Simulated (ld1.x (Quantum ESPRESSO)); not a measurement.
# Pseudopotential generation for promethium: PAW, PBE, part 2 of 2

Aim: build the potential from the settings below, then test how well it stands in for the atom: other configurations, scattering, ghost states and the plane-wave cutoff that it needs.

ld1.x (Quantum ESPRESSO) 7.5; PBE, scalar-relativistic. Step numbers count through all parts.

### 3 Configuration tests

File Pm.test.in:

```
 &input
   title='Pm', zed=61., rel=1, dft='PBE', iswitch=2,
   config='[Xe] 4f5 5d0 6s1.5 6p0'
 /
 &test
   file_pseudo='Pm.UPF', nconf=8,
   configts(1)='4f5 5s2 5p6 5d0 6s1.5 6p0',
   configts(2)='4f5 5s2 5p6 5d0 6s2 6p0',
   configts(3)='4f5 5s2 5p6 5d0 6s1 6p0',
   configts(4)='4f5 5s2 5p6 5d0 6s0 6p0',
   configts(5)='4f5 5s2 5p6 5d0 6s0 6p1',
   configts(6)='4f3 5s2 5p6 5d0 6s0 6p0',
   configts(7)='4f4 5s2 5p6 5d1 6s1 6p0',
   configts(8)='4f6 5s2 5p6 5d0 6s0 6p0'
 /
```

Run with:

```console
$ ld1.x < Pm.test.in > Pm.test.out
```

Pm.test.out, the pseudopotential blocks:

```text
     ---------------------- Testing the pseudopotential ----------------------

     Pm
     scalar relativistic calculation

     atomic number is 61.00   valence charge is 15.00
     dft =SLA  PW   PBX  PBC   lsd =0 sic =0 latt =0  beta=0.20 tr2=1.0E-14
     mesh =1259 r(mesh) = 100.89962 xmin = -7.00 dx = 0.01250

     n l     nl             e AE (Ry)        e PS (Ry)    De AE-PS (Ry)
     4 3     4F   1( 5.00)       -0.36809       -0.36812        0.00003
     1 0     5S   1( 2.00)       -3.28977       -3.28980        0.00002
     2 1     5P   1( 6.00)       -1.87832       -1.87834        0.00002
     3 2     5D   1( 0.00)       -0.32406       -0.32407        0.00001
     2 0     6S   1( 1.50)       -0.42999       -0.42999        0.00000
     3 1     6P   1( 0.00)       -0.23267       -0.23268        0.00001

     eps = 8.0E-15  iter = 22

     Etot =  -20040.967306 Ry,  -10020.483653 Ha, -272671.251053 eV
     Etotps =  -568.715385 Ry,    -284.357692 Ha,   -7737.766999 eV

     Ekin =     265.756536 Ry,     132.878268 Ha,    3615.801873 eV
     Encl =    -497.763443 Ry,    -248.881722 Ha,   -6772.416658 eV
     Ehrt =     120.415888 Ry,      60.207944 Ha,    1638.341615 eV
     Ecxc =    -457.124365 Ry,    -228.562183 Ha,   -6219.493830 eV
     (Ecc =     -77.001628 Ry,     -38.500814 Ha,   -1047.660520 eV)

     ---------------------- End of pseudopotential test ----------------------

     ---------------------- Testing the pseudopotential ----------------------

     Pm
     [...]
     n l     nl             e AE (Ry)        e PS (Ry)    De AE-PS (Ry)
     4 3     4F   1( 5.00)       -0.15819       -0.16020        0.00201
     1 0     5S   1( 2.00)       -3.07751       -3.07827        0.00076
     2 1     5P   1( 6.00)       -1.66629       -1.66729        0.00101
     3 2     5D   1( 0.00)       -0.13249       -0.13270        0.00021
     2 0     6S   1( 2.00)       -0.26032       -0.26033        0.00001
     3 1     6P   1( 0.00)       -0.08965       -0.08960       -0.00005

     eps = 3.0E-15  iter = 26

     Etot =  -20041.139296 Ry,  -10020.569648 Ha, -272673.591103 eV
     Etotps =  -568.887455 Ry,    -284.443728 Ha,   -7740.108138 eV
     dEtot_ae =      -0.171990 Ry
     dEtot_ps =      -0.172071 Ry,   Delta E=       0.000080 Ry

     [...]
     ---------------------- End of pseudopotential test ----------------------

     ---------------------- Testing the pseudopotential ----------------------

     Pm
     [...]
     n l     nl             e AE (Ry)        e PS (Ry)    De AE-PS (Ry)
     4 3     4F   1( 5.00)       -0.59916       -0.59676       -0.00240
     1 0     5S   1( 2.00)       -3.52342       -3.52194       -0.00149
     2 1     5P   1( 6.00)       -2.11112       -2.11006       -0.00105
     3 2     5D   1( 0.00)       -0.53395       -0.53367       -0.00028
     2 0     6S   1( 1.00)       -0.61079       -0.61069       -0.00010
     3 1     6P   1( 0.00)       -0.38764       -0.38792        0.00027

     eps = 6.6E-15  iter = 30

     Etot =  -20040.707645 Ry,  -10020.353822 Ha, -272667.718180 eV
     Etotps =  -568.455630 Ry,    -284.227815 Ha,   -7734.232862 eV
     dEtot_ae =       0.259661 Ry
     dEtot_ps =       0.259754 Ry,   Delta E=      -0.000093 Ry

     [...]
     ---------------------- End of pseudopotential test ----------------------
```

5 tests gave no usable energy difference (4f5 5s2 5p6 5d0 6s0 6p0; 4f5 5s2 5p6 5d0 6s0 6p1; 4f3 5s2 5p6 5d0 6s0 6p0; 4f4 5s2 5p6 5d1 6s1 6p0; others); the test run stopped with "negative rho".

Excitation and ionisation energies from 4f5 5s2 5p6 5d0 6s1.5 6p0, with the error of the potential.

| valence configuration | charge | ΔE all-electron (eV) | error AE − PS (meV) |
| --- | --- | --- | --- |
| 4f5 5s2 5p6 5d0 6s2 6p0 | 0 | -2.340 | +1.1 |
| 4f5 5s2 5p6 5d0 6s1 6p0 | +1 | 3.533 | -1.3 |

### 4 Scattering by logarithmic derivatives

Taken from the files of the generation run. The phase is arctan(r·u′/u) with u = r·R, unwrapped, with energies in Ry. A pole is an energy at which the radial function vanishes at the test radius. The pseudo phase is shifted by a multiple of π to meet the all-electron one at the reference energy. Levels narrower than the energy grid can be missing from the poles. Left out: p, where the overlap operator is not positive , so their phases aren't trusted. The last column is the largest difference on the grid between −1 and +1 Ry.

```tsv
channel	radius (bohr)	reference (Ry)	poles AE	poles PS	window around the reference with phases within 0.05 rad (Ry)	largest difference near zero (rad)
s	3.31	-0.43	-3.26, 1.54	-3.26, 1.38, 1.78	below 1.5	0.005
d	3.31	-0.32	0.23, 4.50	0.22, 4.50	below 1.7	0.009
f	3.31	-0.37	-0.34, 2.56	-0.34, 2.56	the whole range	0.000
```

Phases (rad) along the scan:

```csv
E (Ry),d AE,d PS,f AE,f PS
-5.00,1.431,1.430,1.440,1.440
-4.48,1.422,1.422,1.433,1.433
-3.96,1.411,1.411,1.425,1.425
-3.44,1.398,1.398,1.415,1.415
-2.92,1.381,1.381,1.403,1.403
-2.40,1.357,1.356,1.388,1.388
-1.88,1.320,1.319,1.367,1.367
-1.36,1.251,1.250,1.337,1.337
-0.84,1.051,1.049,1.284,1.284
-0.32,-0.735,-0.735,-1.661,-1.661
0.20,-1.558,-1.560,-1.982,-1.982
0.72,-1.727,-1.733,-2.389,-2.389
1.24,-1.894,-1.909,-3.879,-3.879
1.76,-2.348,-2.410,-4.488,-4.488
2.28,-3.895,-3.953,-4.658,-4.658
2.80,-4.430,-4.438,-4.752,-4.752
3.32,-4.579,-4.581,-4.838,-4.838
3.84,-4.653,-4.653,-4.972,-4.972
4.36,-4.701,-4.701,-5.434,-5.433
4.88,-4.740,-4.742,-7.205,-7.203
```

### 5 Plane-wave convergence, by spherical Bessel functions

A separate test, outside the generator: the pseudo-atom's Hamiltonian at the reference potential is diagonalised in spherical Bessel functions j_l(qr) that vanish at 20 bohr, with q² up to the cutoff.

No cutoffs are read. The overlap operator is not positive in p (lowest eigenvalue -0.503), so the test is not defined there. The ghost test is not conclusive.

### 6 Results

The summary covers parts 1 to 2.

| quantity | value |
| --- | --- |
| cutoffs | not determined |
| bound ghosts | not determined |
| largest test error (AE − PS) | -1.3 meV, for 4f5 5s2 5p6 5d0 6s1 6p0 (5 tests unsolved) |
| largest phase difference near zero energy, channels read | 0.009 rad |
| lowest eigenvalue of the overlap (Bessel basis) | -0.503 (p) |

**Reading.** The overlap operator is not positive definite in p, so a plane-wave run would break down once the basis is large enough. By total energies transferability is very good where solved: the largest error is 1.3 meV on 3.5 eV, for 4f5 5s2 5p6 5d0 6s1 6p0. The test run broke off, so later configurations gave nothing; the verdict rests on few tests. No cutoffs are read. Ghosts could not be judged. Near zero energy the phases of the channels with partial waves that could be evaluated agree within 0.009 rad.

The calculation behind this took 1.9 s of wall time on one thread of Arm Neoverse V2. The machine was shared, so the time is rough.
